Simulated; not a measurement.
# HgBr2: the cost of one run

Program: an electronic-structure code. Level of theory: DFT PBE, scalar-relativistic, plane waves, PAW. These are calculated values, not measurements.

### Step 1. Starting point

The structure is cubic, space group Fd-3m (No. 227). Conventional cell: a = 8.558 Å, b = 8.558 Å, c = 8.558 Å, α = 90.00°, β = 90.00°, γ = 90.00°. Hg (site symmetry -43m) has 12 Br at 3.55 Å and 4 Hg at 3.71 Å as nearest neighbours. Br (site symmetry -3m) has 6 Br at 3.03 Å and 6 Hg at 3.55 Å as nearest neighbours.

As a file:

```cif
data_structure
_symmetry_space_group_name_H-M 'P 1'
_symmetry_Int_Tables_number 1
_cell_length_a 6.0511
_cell_length_b 6.0511
_cell_length_c 6.0511
_cell_angle_alpha 60.000
_cell_angle_beta 60.000
_cell_angle_gamma 60.000
_cell_volume 156.67
loop_
_atom_site_label
_atom_site_type_symbol
_atom_site_fract_x
_atom_site_fract_y
_atom_site_fract_z
_atom_site_occupancy
Hg1 Hg 0.00000 0.00000 0.00000 1
Hg2 Hg 0.25000 0.25000 0.25000 1
Br1 Br 0.62500 0.62500 0.62500 1
Br2 Br 0.12500 0.62500 0.62500 1
Br3 Br 0.62500 0.62500 0.12500 1
Br4 Br 0.62500 0.12500 0.62500 1
```

A structure generator made this guess: species swapped into a database cell of GdS2 (Fd-3m, No. 227), with Hg on the Gd sites and Br on the S sites. The dimensions are guesses.

### Step 2. Probe: one point on a coarse mesh

The input, input.yaml:

```yaml
crystal:
  lattice:
    - [0.0, 4.27875851, 4.27875851]
    - [4.27875851, 0.0, 4.27875851]
    - [4.27875851, 4.27875851, 0.0]
  atoms:
    - { symbol: Hg, position: [0.0, 0.0, 0.0] }
    - { symbol: Hg, position: [0.25, 0.25, 0.25] }
    - { symbol: Br, position: [0.625, 0.625, 0.625] }
    - { symbol: Br, position: [0.125, 0.625, 0.625] }
    - { symbol: Br, position: [0.625, 0.625, 0.125] }
    - { symbol: Br, position: [0.625, 0.125, 0.625] }
basis:
  ecutwfc: 420
kpoints:
  mp_grid: { grid: [4, 4, 4] }
hamiltonian:
  xc: pbe
scf:
  occupations: { method: gaussian, width: 0.1 }
  lower_state_search: "off"
output:
  forces: true
  stress: true
  eigenvalues: true
```

On the command line:

```console
> dft run input.yaml --threads 1 --pin off --max-ram 2560MiB --backend cpu --events-out ev --progress --plain --runs-dir out
```

Q: Estimate wall time and peak memory on 1 thread of Arm Neoverse V1, shared host.

About 3.8 s, with a peak of 0.39 GiB.
